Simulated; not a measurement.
# GdPd3 (Pm-3m): equation of state

One table from this session's results is given with a row withheld; the runs are named, their logs left out.

Computed with an electronic-structure code (DFT PBE+U (U_eff = 6 eV on Gd 4f), scalar-relativistic, plane waves, PAW, unless a step's input says otherwise).

These runs use a low cutoff (300 eV) and a coarse mesh on purpose, to show what cheap settings give: their numbers aren't properties of the material.

### Starting point

The structure is cubic, space group Pm-3m (No. 221). Conventional cell: a = 4.147 Å, b = 4.147 Å, c = 4.147 Å, α = 90.00°, β = 90.00°, γ = 90.00°. Around Gd (site symmetry m-3m) lie 12 Pd at 2.93 Å. Pd (site symmetry 4/mmm) is surrounded by 8 Pd at 2.93 Å and 4 Gd at 2.93 Å.

Structure file:

```
CELL_PARAMETERS angstrom
0.00000 4.14684 4.14684
4.14684 0.00000 4.14684
4.14684 4.14684 0.00000
ATOMIC_POSITIONS crystal
Gd 0.00000 0.00000 0.00000
Pd 0.50000 0.00000 0.00000
Pd 0.00000 0.50000 0.00000
Pd 0.00000 0.00000 0.50000
Gd 0.50000 0.50000 0.50000
Pd 0.00000 0.50000 0.50000
Pd 0.50000 0.00000 0.50000
Pd 0.50000 0.50000 0.00000
```

An earlier run at PBE+U (U_eff = 6 eV on Gd 4f) left this cell at 17.828 Å³/atom and -0.03 GPa (4×4×4 mesh). The large moments point both ways and cancel.

Volume factors to run: 0.980, 1.020, 0.960, 1.040.

The first run:

File input.yaml:

```yaml
crystal:
  lattice:
    - [0.0, 4.1190044055, 4.1190044055]
    - [4.1190044055, 0.0, 4.1190044055]
    - [4.1190044055, 4.1190044055, 0.0]
  atoms:
    - { symbol: Gd, position: [0.0, 0.0, 0.0], spin: 7.73 }
    - { symbol: Pd, position: [0.5, 0.0, 0.0] }
    - { symbol: Pd, position: [0.0, 0.5, 0.0] }
    - { symbol: Pd, position: [0.0, 0.0, 0.5] }
    - { symbol: Gd, position: [0.5, 0.5, 0.5], spin: -7.73 }
    - { symbol: Pd, position: [1.0, 0.5, 0.5] }
    - { symbol: Pd, position: [0.5, 1.0, 0.5] }
    - { symbol: Pd, position: [0.5, 0.5, 1.0] }
basis:
  ecutwfc: 300
  ecutrho_ratio: 4
kpoints:
  mp_grid: { grid: [4, 4, 4] }
hamiltonian:
  xc: pbe
  hubbard:
    sites:
      - { species: Gd, l: f, u_eff: 6.0, starting_ns: start.occupation_matrices }
    ns_hold: { iters: 6 }
scf:
  occupations: { method: gaussian, width: 0.05 }
  lower_state_search: "off"
output:
  forces: true
  stress: true
  eigenvalues: true
  populations: true
  hubbard: { sites: [{ species: Gd, l: f }] }
magnetization:
  spin_polarized: true
```

The open shells start from the occupation matrices of the run at the neighbouring geometry (file start.occupation_matrices).

The run is started by

```bash
$ dft run input.yaml --threads 2 --pin off --max-ram 5120MiB --backend cpu --events-out ev --progress --plain --runs-dir out
```

Steps of the session up to this table: Scaling the volume by 0.980; At 1.020 of the relaxed volume; Volume × 0.960; At 1.040 of the relaxed volume.

One table of the session follows, with a row left open; its other results are not shown here.

| volume (Å³/atom) | energy (meV/atom) | pressure (GPa) |
| --- | --- | --- |
| 17.114 | 7.96 | 5.57 |
| 17.471 | 6.03 | 2.61 |
| 17.828 | 0.00 | -0.03 |
| 18.184 | ? | ? |
| 18.541 | 11.35 | -4.49 |

**Question.** Estimate the row for volume (Å³/atom) = 18.184.

Worked estimate for «energy (meV/atom)». A straight line through the neighbours (17.828, 0.00) and (18.541, 11.35) gives 0.00 + (11.35 − 0.00) × (18.184 − 17.828) / (18.541 − 17.828) = 5.67; a parabola fitted to 3 rows on both sides gives 1.77.

The run gave: energy (meV/atom): 0.80; pressure (GPa): -2.36. In «energy (meV/atom)» the line misses by +4.87 and the parabola by +0.97.

volume (Å³/atom), energy (meV/atom) and a bar:
```
    17.11        8.0 #####################
    17.47        6.0 ################
    17.83        0.0 
    18.18        0.8 ##
    18.54       11.4 ##############################
```

Limits of these values: Warnings in the runs' records: filled band counts differ across k points, cutoff below recommended, stability check not made, saved state not lowest.

Run times: 5 of the runs behind this (inputs of 8 atoms) needed 6.6 to 70 s of wall time each (median 6.8 s), on 2 threads of Arm Neoverse V1. The hosts were shared, so the times are rough. The program was a development build.
